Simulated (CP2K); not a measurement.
# GeSe (Germanium monoselenide) at PBE50/ccGRB-D (core potential, admm exchange PBEX, admm type ADMMQ, ngrids 4)

What is the vertical singlet–triplet gap of GeSe (Germanium monoselenide) at PBE50/ccGRB-D (core potential, admm exchange PBEX, admm type ADMMQ, ngrids 4)? 

The results are computed with CP2K 2026.2.

8 further runs of the same task are left out: 3 for a known fault of the program, 5 that didn't finish.

## (1) Starting point

GeSe has 2 atoms, charge 0, and is taken as a singlet. As SMILES, `[Ge-]#[Se+]`. Geometry: the measured bond length.

Bond lengths: Ge1–Se2 2.135 Å.

## (2) Energy and one-electron properties at PBE50/ccGRB-D (core potential, admm exchange PBEX, admm type ADMMQ, ngrids 4)

The input, calc.inp:

```
&GLOBAL
  PROJECT_NAME calc
  RUN_TYPE ENERGY_FORCE
  PRINT_LEVEL MEDIUM
&END GLOBAL

&FORCE_EVAL
  METHOD Quickstep
  &DFT
    BASIS_SET_FILE_NAME BASIS_ccGRB_UZH
    BASIS_SET_FILE_NAME BASIS_ADMM_UZH
    POTENTIAL_FILE_NAME POTENTIAL_UZH
    ! Quickstep
    &QS
      METHOD GAPW_XC
      EPS_DEFAULT 1.0E-10
    &END QS
    &MGRID
      CUTOFF 280
      REL_CUTOFF 40
      NGRIDS 4
    &END MGRID
    ! isolated system
    &POISSON
      PERIODIC NONE
      POISSON_SOLVER WAVELET
    &END POISSON
    &SCF
      SCF_GUESS ATOMIC
      EPS_SCF 5.0E-07
      MAX_SCF 100
      ADDED_MOS 10
      &DIAGONALIZATION
        ALGORITHM STANDARD
      &END DIAGONALIZATION
      &MIXING
        METHOD DIRECT_P_MIXING
        ALPHA 0.4
      &END MIXING
    &END SCF
    &XC
      &XC_FUNCTIONAL
        &HYB_GGA_XC_PBE50
        &END HYB_GGA_XC_PBE50
      &END XC_FUNCTIONAL
      &HF
        FRACTION 0.5
        &SCREENING
          EPS_SCHWARZ 1.0E-09
        &END SCREENING
        &MEMORY
          MAX_MEMORY 1050
        &END MEMORY
      &END HF
    &END XC
    &AUXILIARY_DENSITY_MATRIX_METHOD
      ADMM_TYPE ADMMQ
      EXCH_CORRECTION_FUNC PBEX
    &END AUXILIARY_DENSITY_MATRIX_METHOD
    &PRINT
      &MOMENTS
        PERIODIC F
        REFERENCE COM
        MAX_MOMENT 2
      &END MOMENTS
      &MO ON
        ENERGIES T
        OCCUPATION_NUMBERS T
        NDIGITS 6
        &EACH
          QS_SCF 0
        &END EACH
        ADD_LAST NUMERIC
      &END MO
      &LOWDIN ON
      &END LOWDIN
      &HIRSHFELD OFF
      &END HIRSHFELD
      &E_DENSITY_CUBE
        STRIDE 2 2 2
      &END E_DENSITY_CUBE
      &ELF_CUBE
        STRIDE 2 2 2
      &END ELF_CUBE
      &V_HARTREE_CUBE
        STRIDE 2 2 2
      &END V_HARTREE_CUBE
    &END PRINT
  &END DFT
  ! structure
  &SUBSYS
    ! vacuum box
    &CELL
      ABC 9.1 9.1 9.1
      PERIODIC NONE
    &END CELL
    &COORD
      Ge     0.000000     0.000000     0.000000
      Se     0.000000     0.000000     2.134629
    &END COORD
    &TOPOLOGY
      &CENTER_COORDINATES
      &END CENTER_COORDINATES
    &END TOPOLOGY
    &KIND Ge
      BASIS_SET ORB ccGRB-D-q4
      BASIS_SET AUX_FIT admm-dzp-q4
      POTENTIAL GTH-PBE0-q4
    &END KIND
    &KIND Se
      BASIS_SET ORB ccGRB-D-q6
      BASIS_SET AUX_FIT admm-dzp-q6
      POTENTIAL GTH-PBE0-q6
    &END KIND
  &END SUBSYS
  ! extra output
  &PRINT
    &FORCES ON
    &END FORCES
  &END PRINT
&END FORCE_EVAL
```

The run is started by

```bash
$ OMP_NUM_THREADS=1 cp2k.psmp -i calc.inp -o calc.out
```

What it wrote:

```text
CP2K| version string:                                       CP2K version 2026.2
[...]
 GLOBAL| Method name                                                        CP2K
[...]
 GLOBAL| Run type                                                   ENERGY_FORCE
[...]
 DFT| Spin restricted Kohn-Sham (RKS) calculation                            RKS
 DFT| Multiplicity                                                             1
[...]
 DFT| Charge                                                                   0
[...]
 FUNCTIONAL| HYB_GGA_XC_PBE50:
[...]
 QS| Method:                                                             GAPW_XC
[...]
 QS| Density cutoff [a.u.]:                                                140.0
[...]
 QS| Relative density cutoff [a.u.]:                                        20.0
[...]
                             - Atoms:                                          2
[...]
                             - Spherical basis functions:                     26
[...]
 Number of electrons:                                                         10
[...]
     1 P_Mix/Diag. 0.40E+00    2.1     0.83289413       -12.9839901950 -1.30E+01
[...]
    17 DIIS/Diag.  0.32E-06    1.6     0.00000036       -13.3117258234 -3.82E-13
  *** SCF run converged in    17 steps ***
[...]
  Overlap energy of the core charge distribution:               0.00000022300918
  Self energy of the core charge distribution:                -28.63480942037535
  Core Hamiltonian energy:                                      6.31508995560128
  Hartree energy:                                              12.08292684603020
  Exchange-correlation energy:                                 -1.69888890222675
  Hartree-Fock Exchange energy:                                -1.37491975404359
[...]
                     Mulliken Population Analysis
 #  Atom  Element  Kind  Atomic population                           Net charge
       1     Ge       1          3.671037                              0.328963
       2     Se       2          6.328963                             -0.328963
 # Total charge                             10.000000                  0.000000
[...]
  Dipole moment [Debye]
    X= -0.9893809E-06 Y= -0.8955399E-06 Z= -0.2057504E+01  Total=      2.0575035
  Quadrupole moment [Debye*Angstrom]
[...]
 ENERGY| Total FORCE_EVAL ( QS ) energy [hartree]            -13.311725823363380
 FORCES| Atomic forces [hartree/bohr]
 FORCES|   Atom     x               y               z               |f|
 FORCES|      1  1.67003833E-08  8.09080683E-09  1.52846989E-01   1.52846989E-01
 FORCES|      2 -1.62496380E-08 -7.64172105E-09 -1.52864178E-01   1.52864178E-01
 FORCES| Sum     4.50745245E-10  4.49085773E-10 -1.71888774E-05
 FORCES| Total atomic force                                       1.71888774E-05
[...]
```

It took 31 s on 1 thread of Arm Neoverse V1, shared host; peak memory 0.54 GiB.

Atomic charges (e):

```csv
atom,Mulliken,Löwdin
Ge1,+0.329,+0.027
Se2,-0.329,-0.027
```

## (3) The triplet at the same level

The input, job.inp:

```
&GLOBAL
  PROJECT job
  RUN_TYPE ENERGY_FORCE
  PRINT_LEVEL MEDIUM
&END

&FORCE_EVAL
  METHOD Quickstep
  &DFT
    BASIS_SET_FILE_NAME BASIS_ccGRB_UZH
    BASIS_SET_FILE_NAME BASIS_ADMM_UZH
    POTENTIAL_FILE_NAME POTENTIAL_UZH
    MULTIPLICITY 3
    UNRESTRICTED_KOHN_SHAM T
    &QS
      METHOD GAPW_XC
      EPS_DEFAULT 1.0E-10
    &END
    &MGRID
      CUTOFF 280
      REL_CUTOFF 40
      NGRIDS 4
    &END
    &POISSON
      PERIODIC NONE
      POISSON_SOLVER WAVELET
    &END
    &SCF
      SCF_GUESS ATOMIC
      EPS_SCF 5.0E-07
      MAX_SCF 40
      &OT
        MINIMIZER CG
        PRECONDITIONER FULL_SINGLE_INVERSE
        LINESEARCH 3PNT
      &END
      &OUTER_SCF
        EPS_SCF 5.0E-07
        MAX_SCF 10
      &END
    &END
    &XC
      &XC_FUNCTIONAL
        &HYB_GGA_XC_PBE50
        &END
      &END
      &HF
        FRACTION 0.5
        &SCREENING
          EPS_SCHWARZ 1.0E-09
        &END
        &MEMORY
          MAX_MEMORY 1050
        &END
      &END
    &END
    &AUXILIARY_DENSITY_MATRIX_METHOD
      ADMM_TYPE ADMMQ
      EXCH_CORRECTION_FUNC PBEX
    &END
    &PRINT
      &MOMENTS
        PERIODIC F
        REFERENCE COM
        MAX_MOMENT 2
      &END
      &MO_CUBES
        NLUMO 3
        NHOMO -1
        WRITE_CUBE F
      &END
      &LOWDIN ON
      &END
      &HIRSHFELD OFF
      &END
      &E_DENSITY_CUBE
        STRIDE 2 2 2
      &END
      &ELF_CUBE
        STRIDE 2 2 2
      &END
      &V_HARTREE_CUBE
        STRIDE 2 2 2
      &END
    &END
  &END
  &SUBSYS
    &CELL
      ABC 9.1 9.1 9.1
      PERIODIC NONE
    &END
    &COORD
      Ge     0.000000     0.000000     0.000000
      Se     0.000000     0.000000     2.134629
    &END
    &TOPOLOGY
      &CENTER_COORDINATES
      &END
    &END
    &KIND Ge
      BASIS_SET ORB ccGRB-D-q4
      BASIS_SET AUX_FIT admm-dzp-q4
      POTENTIAL GTH-PBE0-q4
    &END
    &KIND Se
      BASIS_SET ORB ccGRB-D-q6
      BASIS_SET AUX_FIT admm-dzp-q6
      POTENTIAL GTH-PBE0-q6
    &END
  &END
  &PRINT
    &FORCES ON
    &END
  &END
&END
```

The run is started by

```bash
$ OMP_NUM_THREADS=1 cp2k.psmp job.inp > job.out
```

What it wrote (excerpt; [...] marks lines left out):

```text
CP2K| version string:                                       CP2K version 2026.2
[...]
 GLOBAL| Method name                                                        CP2K
[...]
 GLOBAL| Run type                                                   ENERGY_FORCE
[...]
 DFT| Spin unrestricted (spin-polarized) Kohn-Sham calculation               UKS
 DFT| Multiplicity                                                             3
[...]
 DFT| Charge                                                                   0
[...]
 FUNCTIONAL| HYB_GGA_XC_PBE50:
[...]
 QS| Method:                                                             GAPW_XC
[...]
 QS| Density cutoff [a.u.]:                                                140.0
[...]
 QS| Relative density cutoff [a.u.]:                                        20.0
[...]
                             - Atoms:                                          2
[...]
                             - Spherical basis functions:                     26
[...]
 Number of electrons:                                                          6
[...]
     1 OT CG       0.64E-01    3.0     0.09870816       -12.7932900020 -1.28E+01
[...]
    27 OT CG       0.32E+00    2.6     0.00000031       -13.2131968645 -2.58E-11
  *** SCF run converged in    27 steps ***
[...]
  Overlap energy of the core charge distribution:               0.00000022300918
  Self energy of the core charge distribution:                -28.63480942037535
  Core Hamiltonian energy:                                      6.52054876001895
  Hartree energy:                                              12.02421574186447
  Exchange-correlation energy:                                 -1.70989869633076
  Hartree-Fock Exchange energy:                                -1.41226708981865
[...]
                     Mulliken Population Analysis
 #  Atom  Element  Kind  Atomic population (alpha,beta) Net charge  Spin moment
       1     Ge       1         2.435422     1.470632     0.093947     0.964790
       2     Se       2         3.564578     2.529368    -0.093947     1.035210
 # Total charge and spin        6.000000     4.000000     0.000000     2.000000
[...]
  Dipole moment [Debye]
    X= -0.1387524E-04 Y= -0.5124471E-05 Z=  0.1715990E+00  Total=      0.1715990
  Quadrupole moment [Debye*Angstrom]
[...]
 HOMO - LUMO gap [eV] :    4.145719
[...]
 ENERGY| Total FORCE_EVAL ( QS ) energy [hartree]            -13.213196864481169
[...]
```

Run time: 6.6 min. Hardware: 1 thread of Arm Neoverse V1, shared host; peak memory 0.7 GiB.

Atomic charges (e):

```csv
atom,Mulliken,Löwdin
Ge1,+0.094,-0.090
Se2,-0.094,+0.090
```

## (4) Results

At PBE50/ccGRB-D (core potential, admm exchange PBEX, admm type ADMMQ, ngrids 4):

| quantity | value |
| --- | --- |
| singlet: total energy | -13.31173 Eh |
| singlet: dipole moment | 2.06 D |
| singlet: HOMO energy | -8.63 eV |
| singlet: LUMO energy | -1.77 eV |
| singlet: HOMO–LUMO gap | 6.86 eV |
| singlet: largest force on an atom | 7.861 eV/Å |
| triplet: total energy | -13.21320 Eh |
| triplet: dipole moment | 0.17 D |
| triplet: HOMO energy (highest over α and β) | -5.76 eV |
| triplet: LUMO energy (lowest over α and β) | -4.32 eV |
| triplet: ⟨S²⟩ | 2.005 |
| triplet: largest force on an atom | 5.626 eV/Å |
| vertical energy of the triplet above the singlet | 2.681 eV |

In words: At this shape the triplet lies 2.68 eV (259 kJ/mol) above the singlet. The largest force (singlet) is 7.86 eV/Å: too large for a shape near rest, so the state or the gradient is in doubt.
